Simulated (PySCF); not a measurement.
# C₂H₇GaS: NMR shifts at several levels of theory, part 2 of 2

PySCF 2.14.0. Atoms count from 0. The steps go on from the part before.

## (9) NMR shieldings: KT2/pcSseg-2

What the job is given:

```
{"job": {"kind": "nmr", "xc": "KT2", "basis": "pcSseg-2", "pop": false}, "charge": 0, "multiplicity": 1}
C     -2.474591    -0.120290     0.284886
S     -0.922990    -0.809613     0.950548
Ga     0.633706     0.280219    -0.157646
C      2.499998    -0.124931     0.286025
H     -3.106999    -0.946966    -0.066831
H     -3.005375     0.418555     1.081777
H     -2.288233     0.568016    -0.550996
H      0.098600     1.307530    -1.219345
H      2.628361    -1.195100     0.505664
H      2.794995     0.438902     1.185657
H      3.179992     0.157707    -0.530295
```

Level: GIAO KT2/pcSseg-2 NMR shielding, non-relativistic, gas phase.

Output:

```text
coarse grid: 41400 points
cycle   1  E = -2416.1585876166  dE = -4.870e-01  |g| = 8.765e-01  |ddm| = 2.198e+00
cycle   2  E = -2415.8770151618  dE =  2.816e-01  |g| = 1.499e+00  |ddm| = 1.350e+00
cycle   3  E = -2416.2549919270  dE = -3.780e-01  |g| = 2.221e-01  |ddm| = 1.096e+00
cycle   4  E = -2416.2650376220  dE = -1.005e-02  |g| = 1.165e-01  |ddm| = 3.353e-01
cycle   5  E = -2416.2689229774  dE = -3.885e-03  |g| = 2.281e-02  |ddm| = 1.132e-01
cycle   6  E = -2416.2690740608  dE = -1.511e-04  |g| = 5.664e-03  |ddm| = 2.872e-02
cycle   7  E = -2416.2690819799  dE = -7.919e-06  |g| = 1.569e-03  |ddm| = 6.087e-03
final grid: 85056 points
cycle   8  E = -2416.2690553160  dE =  6.472e-07  |g| = 2.454e-03  |ddm| = 4.467e-03
cycle   9  E = -2416.2690525076  dE =  2.808e-06  |g| = 4.422e-03  |ddm| = 4.867e-03
cycle  10  E = -2416.2690567282  dE = -4.221e-06  |g| = 3.413e-04  |ddm| = 2.939e-03
cycle  11  E = -2416.2690567603  dE = -3.211e-08  |g| = 5.805e-05  |ddm| = 3.725e-04
cycle  12  E = -2416.2690567612  dE = -8.886e-10  |g| = 1.155e-05  |ddm| = 6.169e-05
converged SCF energy = -2416.2690567612

GIAO shielding tensors (ppm)
atom      isotropic    diamagn.    paramagn.     s11        s22        s33       span
  0 C      161.145     240.333     -79.189    141.997    153.147    188.291     46.294
  1 S      482.816    1059.807    -576.992    250.929    580.348    617.170    366.242
  2 Ga    1094.566    2646.437   -1551.871    932.988   1160.897   1189.813    256.825
  3 C      183.698     239.181     -55.482    169.194    186.766    195.135     25.941
  4 H       28.551      28.196       0.356     23.007     26.180     36.468     13.461
  5 H       28.540      28.245       0.295     23.016     26.158     36.446     13.429
  6 H       28.531      29.957      -1.425     23.148     28.264     34.182     11.034
  7 H       24.528      29.866      -5.338     19.579     20.231     33.772     14.193
  8 H       30.704      28.994       1.711     25.665     29.154     37.294     11.630
  9 H       31.032      28.580       2.452     26.450     28.386     38.259     11.810
 10 H       30.793      28.355       2.438     26.051     27.798     38.529     12.478
```

It took 65 s on 1 thread of Arm Neoverse N1, shared host; peak memory 1.1 GiB.

This run: δ C0 21.1, C3 -1.4, S1 42, Ga2 625, H7 6.65, H4 2.64 ppm (means over like atoms).

## (10) NMR shieldings: KT3/pcSseg-2

Same as in step 9 but for these lines:

```diff
@@ -1,2 +1,2 @@
-{"job": {"kind": "nmr", "xc": "KT2", "basis": "pcSseg-2", "pop": false}, "charge": 0, "multiplicity": 1}
+{"job": {"kind": "nmr", "xc": "KT3", "basis": "pcSseg-2", "pop": false}, "charge": 0, "multiplicity": 1}
 C     -2.474591    -0.120290     0.284886
```

Method: GIAO KT3/pcSseg-2 NMR shielding, non-relativistic, gas phase.

Output:

```text
coarse grid: 41400 points
cycle   1  E = -2415.2499315255  dE = -5.095e-01  |g| = 8.311e-01  |ddm| = 2.226e+00
cycle   2  E = -2414.9956326150  dE =  2.543e-01  |g| = 1.382e+00  |ddm| = 1.391e+00
cycle   3  E = -2415.3491380107  dE = -3.535e-01  |g| = 2.073e-01  |ddm| = 1.076e+00
cycle   4  E = -2415.3567933474  dE = -7.655e-03  |g| = 1.099e-01  |ddm| = 2.973e-01
cycle   5  E = -2415.3601141791  dE = -3.321e-03  |g| = 2.006e-02  |ddm| = 1.019e-01
cycle   6  E = -2415.3602346066  dE = -1.204e-04  |g| = 5.065e-03  |ddm| = 2.529e-02
cycle   7  E = -2415.3602408740  dE = -6.267e-06  |g| = 1.587e-03  |ddm| = 5.750e-03
final grid: 85056 points
cycle   8  E = -2415.3602362109  dE =  5.626e-07  |g| = 2.438e-03  |ddm| = 4.463e-03
cycle   9  E = -2415.3602339469  dE =  2.264e-06  |g| = 4.235e-03  |ddm| = 4.637e-03
cycle  10  E = -2415.3602375656  dE = -3.619e-06  |g| = 3.619e-04  |ddm| = 2.676e-03
cycle  11  E = -2415.3602375998  dE = -3.422e-08  |g| = 5.426e-05  |ddm| = 3.774e-04
cycle  12  E = -2415.3602376006  dE = -7.476e-10  |g| = 1.003e-05  |ddm| = 5.569e-05
converged SCF energy = -2415.3602376006

GIAO shielding tensors (ppm)
atom      isotropic    diamagn.    paramagn.     s11        s22        s33       span
  0 C      160.347     239.809     -79.462    142.304    151.848    186.887     44.583
  1 S      512.941    1060.096    -547.155    328.418    594.564    615.841    287.424
  2 Ga    1147.638    2646.807   -1499.169   1006.856   1208.159   1227.898    221.042
  3 C      183.955     238.514     -54.559    171.732    186.107    194.025     22.293
  4 H       28.795      28.099       0.696     23.263     26.413     36.710     13.447
  5 H       28.784      28.164       0.620     23.263     26.392     36.696     13.433
  6 H       28.803      30.071      -1.268     23.415     28.470     34.525     11.110
  7 H       25.138      30.537      -5.400     20.234     20.679     34.500     14.266
  8 H       30.966      28.966       2.000     25.960     29.421     37.517     11.557
  9 H       31.263      28.536       2.727     26.742     28.655     38.392     11.649
 10 H       31.077      28.214       2.863     26.405     28.072     38.754     12.349
```

Wall time 64 s (1 thread of Arm Neoverse N1, shared host); peak memory 1.1 GiB.

In short: δ C0 21.0, C3 -2.6, S1 13, Ga2 571, H7 6.22, H4 2.56 ppm (means over like atoms).

## (11) Shielding tensors: B97-D/pcSseg-2

Same as in step 10 but for these lines:

```diff
@@ -1,2 +1,2 @@
-{"job": {"kind": "nmr", "xc": "KT3", "basis": "pcSseg-2", "pop": false}, "charge": 0, "multiplicity": 1}
+{"job": {"kind": "nmr", "xc": "B97-D", "basis": "pcSseg-2", "pop": false}, "charge": 0, "multiplicity": 1}
 C     -2.474591    -0.120290     0.284886
```

Level: GIAO B97-D/pcSseg-2 NMR shielding, non-relativistic, gas phase.

Output:

```text
coarse grid: 41400 points
cycle   1  E = -2404.3712772250  dE = -5.008e-01  |g| = 1.103e+00  |ddm| = 2.283e+00
cycle   2  E = -2404.0108200180  dE =  3.605e-01  |g| = 1.872e+00  |ddm| = 1.461e+00
cycle   3  E = -2404.4905054302  dE = -4.797e-01  |g| = 2.441e-01  |ddm| = 1.200e+00
cycle   4  E = -2404.5010933248  dE = -1.059e-02  |g| = 1.409e-01  |ddm| = 3.884e-01
cycle   5  E = -2404.5069387103  dE = -5.845e-03  |g| = 2.610e-02  |ddm| = 1.449e-01
cycle   6  E = -2404.5071362111  dE = -1.975e-04  |g| = 6.744e-03  |ddm| = 3.199e-02
cycle   7  E = -2404.5071461526  dE = -9.942e-06  |g| = 2.096e-03  |ddm| = 7.644e-03
final grid: 85056 points
cycle   8  E = -2404.5071208394  dE =  1.349e-06  |g| = 3.130e-03  |ddm| = 5.708e-03
cycle   9  E = -2404.5071145777  dE =  6.262e-06  |g| = 5.769e-03  |ddm| = 8.097e-03
cycle  10  E = -2404.5071234760  dE = -8.898e-06  |g| = 7.187e-04  |ddm| = 5.324e-03
cycle  11  E = -2404.5071235445  dE = -6.852e-08  |g| = 1.151e-04  |ddm| = 4.089e-04
cycle  12  E = -2404.5071235476  dE = -3.105e-09  |g| = 2.070e-05  |ddm| = 1.006e-04
cycle  13  E = -2404.5071235477  dE = -1.237e-10  |g| = 4.176e-06  |ddm| = 2.637e-05
converged SCF energy = -2404.5071235477

GIAO shielding tensors (ppm)
atom      isotropic    diamagn.    paramagn.     s11        s22        s33       span
  0 C      157.134     240.856     -83.723    138.056    148.789    184.557     46.501
  1 S      463.732    1059.392    -595.660    244.783    562.417    583.995    339.212
  2 Ga    1054.067    2644.578   -1590.511    884.520   1126.946   1150.735    266.215
  3 C      179.837     239.576     -59.740    166.092    182.099    191.319     25.227
  4 H       28.803      28.334       0.469     23.419     26.452     36.538     13.119
  5 H       28.789      28.385       0.403     23.426     26.422     36.518     13.092
  6 H       28.788      30.149      -1.362     23.510     28.481     34.372     10.862
  7 H       24.796      30.258      -5.462     19.850     20.442     34.097     14.246
  8 H       30.906      29.071       1.835     26.041     29.450     37.228     11.188
  9 H       31.208      28.660       2.548     26.805     28.678     38.141     11.336
 10 H       31.010      28.364       2.646     26.462     28.093     38.476     12.014
```

It took 66 s on 1 thread of Arm Neoverse N1, shared host; peak memory 1.1 GiB.

In short: δ C0 21.9, C3 -0.8, S1 40, Ga2 626, H7 6.60, H4 2.60 ppm (means over like atoms).

## (12) NMR shieldings: B3LYP/pcSseg-2

Same as in step 11 but for these lines:

```diff
@@ -1,2 +1,2 @@
-{"job": {"kind": "nmr", "xc": "B97-D", "basis": "pcSseg-2", "pop": false}, "charge": 0, "multiplicity": 1}
+{"job": {"kind": "nmr", "xc": "B3LYP", "basis": "pcSseg-2", "pop": false}, "charge": 0, "multiplicity": 1}
 C     -2.474591    -0.120290     0.284886
```

With the program's defaults for keys left out, this is: GIAO B3LYP/pcSseg-2 NMR shielding, non-relativistic, gas phase.

Output:

```text
coarse grid: 41400 points
cycle   1  E = -2403.5468266013  dE = -4.816e-01  |g| = 1.262e+00  |ddm| = 2.247e+00
cycle   2  E = -2403.3607338345  dE =  1.861e-01  |g| = 1.839e+00  |ddm| = 1.139e+00
cycle   3  E = -2403.6738435164  dE = -3.131e-01  |g| = 1.342e-01  |ddm| = 7.864e-01
cycle   4  E = -2403.6756261047  dE = -1.783e-03  |g| = 6.555e-02  |ddm| = 1.517e-01
cycle   5  E = -2403.6767884659  dE = -1.162e-03  |g| = 1.080e-02  |ddm| = 6.202e-02
cycle   6  E = -2403.6768200448  dE = -3.158e-05  |g| = 2.768e-03  |ddm| = 1.129e-02
cycle   7  E = -2403.6768218154  dE = -1.771e-06  |g| = 5.291e-04  |ddm| = 2.781e-03
final grid: 85056 points
cycle   8  E = -2403.6767850410  dE = -3.571e-08  |g| = 6.458e-04  |ddm| = 2.272e-03
cycle   9  E = -2403.6767849501  dE =  9.092e-08  |g| = 9.587e-04  |ddm| = 1.151e-03
cycle  10  E = -2403.6767851348  dE = -1.847e-07  |g| = 9.639e-05  |ddm| = 6.343e-04
cycle  11  E = -2403.6767851360  dE = -1.187e-09  |g| = 1.660e-05  |ddm| = 5.768e-05
cycle  12  E = -2403.6767851360  dE = -4.275e-11  |g| = 3.871e-06  |ddm| = 1.103e-05
converged SCF energy = -2403.6767851360

GIAO shielding tensors (ppm)
atom      isotropic    diamagn.    paramagn.     s11        s22        s33       span
  0 C      159.086     238.477     -79.391    140.147    151.636    185.474     45.327
  1 S      472.729    1058.273    -585.544    253.741    572.717    591.728    337.988
  2 Ga    1071.460    2641.477   -1570.017    902.585   1142.019   1169.777    267.193
  3 C      181.748     237.199     -55.451    168.150    184.677    192.417     24.267
  4 H       28.858      28.615       0.242     23.333     26.496     36.744     13.411
  5 H       28.844      28.651       0.193     23.339     26.476     36.717     13.378
  6 H       28.870      29.876      -1.006     23.409     28.619     34.582     11.173
  7 H       24.992      29.992      -5.000     20.128     20.453     34.395     14.266
  8 H       30.967      29.104       1.863     25.959     29.435     37.507     11.549
  9 H       31.276      28.765       2.510     26.761     28.633     38.433     11.672
 10 H       31.052      28.614       2.438     26.357     28.041     38.758     12.401
```

Run time: 55 s. Hardware: 1 thread of Arm Neoverse N1, shared host; peak memory 1.1 GiB.

Key values: δ C0 20.1, C3 -2.6, S1 19, Ga2 623, H7 6.40, H4 2.53 ppm (means over like atoms).

## (13) Run by run: NMR shifts

Shifts (ppm), means over like atoms, with basis size and wall time:

| run | C0 | C3 | H7 | H4 | H8 | S1 | Ga2 | functions | time |
| --- | --- | --- | --- | --- | --- | --- | --- | --- | --- |
| HF/pcSseg-2 | 15.0 | -7.7 | 5.40 | 2.28 | 0.05 | -109 | 476 | 276 | 43 s |
| LDA/pcSseg-2 | 20.7 | -0.6 | 7.12 | 2.64 | 0.40 | 63 | 724 | 276 | 60 s |
| PBE/pcSseg-2 | 21.1 | -1.6 | 6.69 | 2.59 | 0.33 | 35 | 647 | 276 | 71 s |
| BLYP/pcSseg-2 | 21.9 | -1.0 | 6.71 | 2.63 | 0.37 | 65 | 657 | 276 | 71 s |
| BP86/pcSseg-2 | 21.5 | -0.6 | 6.77 | 2.60 | 0.37 | 43 | 653 | 276 | 69 s |
| OPBE/pcSseg-2 | 20.2 | -3.0 | 6.27 | 2.48 | 0.21 | -25 | 570 | 276 | 71 s |
| KT2/pcSseg-2 | 21.1 | -1.4 | 6.65 | 2.64 | 0.33 | 42 | 625 | 276 | 65 s |
| KT3/pcSseg-2 | 21.0 | -2.6 | 6.22 | 2.56 | 0.25 | 13 | 571 | 276 | 64 s |
| B97-D/pcSseg-2 | 21.9 | -0.8 | 6.60 | 2.60 | 0.35 | 40 | 626 | 276 | 66 s |
| B3LYP/pcSseg-2 | 20.1 | -2.6 | 6.40 | 2.53 | 0.29 | 19 | 623 | 276 | 55 s |

## (14) Summary of results

What follows sums up all 2 parts.

| quantity | value |
| --- | --- |
| point group | C1 |
| rotational constants (main isotopes) | 10.10, 1.89, 1.63 GHz |
| 13C shifts against TMS (HF/pcSseg-2) | 15.0, -7.7 ppm |
| 1H shifts against TMS (HF/pcSseg-2, means over atoms taken as alike) | 5.40, 2.28, 0.05 ppm |
| 33S shifts against CS2 (HF/pcSseg-2) | -109 ppm |
| 71Ga shifts against GaH4- (HF/pcSseg-2) | 476 ppm |
| range of the shift of Ga2 | 476 to 724 ppm |

What this shows: Single values in the summary come from the first run of each kind that ended normally (HF/pcSseg-2), which need not be the best level. Relaxing lowered the energy by 0.179 eV in 4 steps; the close pair that moved most is Ga2–C3, from 2.084 to 1.961 Å. No frequency check was run at this level, so the end point may be a saddle. Across the 10 runs the shift of Ga2 moves most, between 476 (HF/pcSseg-2) and 724 ppm (LDA/pcSseg-2). Spin-orbit coupling is left out, which matters for shieldings and couplings at and beside the heavy atoms.
